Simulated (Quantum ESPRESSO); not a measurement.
Here is a Quantum ESPRESSO 7.5 calculation.

File pw.in:

```
&CONTROL
  calculation = 'scf'
  prefix = 'pwscf'
  outdir = './tmp'
  pseudo_dir = './pseudo'
  tprnfor = .true.
  tstress = .true.
  disk_io = 'nowf'
/
&SYSTEM
  ibrav = 0
  nat = 3
  ntyp = 2
  ecutwfc = 45
  ecutrho = 360
  nbnd = 25
  occupations = 'smearing'
  smearing = 'gaussian'
  degauss = 0.00367493
  nspin = 2
  starting_magnetization(1) = 0.25
  starting_magnetization(2) = 0
  tot_magnetization = 4
/
&ELECTRONS
  conv_thr = 1.2d-07
  electron_maxstep = 120
  mixing_beta = 0.3
  mixing_ndim = 12
/
ATOMIC_SPECIES
Ru   101.0700 ru_pbe_v1.2.uspp.F.UPF
F     18.9984 f_pbe_v1.4.uspp.F.UPF
CELL_PARAMETERS angstrom
   0.0000000000    2.4087449400    2.4087449400
   2.4087449400    0.0000000000    2.4087449400
   2.4087449400    2.4087449400    0.0000000000
ATOMIC_POSITIONS crystal
Ru     0.0000000000    0.0000000000    0.0000000000
F      0.2500000000    0.2500000000    0.2500000000
F      0.7500000000    0.7500000000    0.7500000000
K_POINTS automatic
4 4 4 0 0 0
HUBBARD {ortho-atomic}
U Ru-4d 6.0
```

Potentials or basis: GBRV 1.5 PBE.

Run with:

```console
$ OMP_NUM_THREADS=1 pw.x -in pw.in > pw.out
```

What does it give for the pressure?

102.1 GPa.

Eigenvalues of the final occupation matrices:
```csv
site,spin,trace,eigenvalues
Ru 1 4d,1,4.97,0.99 0.99 0.99 1.00 1.00
Ru 1 4d,2,1.39,0.12 0.12 0.12 0.52 0.52
```

Caveat: the k mesh is coarse (spacing up to 0.56 Å⁻¹), so the values aren't converged; the pressure on the cell as given is tens of GPa; the total moment is fixed, so each spin has its own Fermi level. The state reached can hang on the start; a lower one may exist.

The PBE+U single point behind this (3 atoms in its input) took 11 s of wall time on one thread of Arm Neoverse V1. The host was shared, so the time is rough.
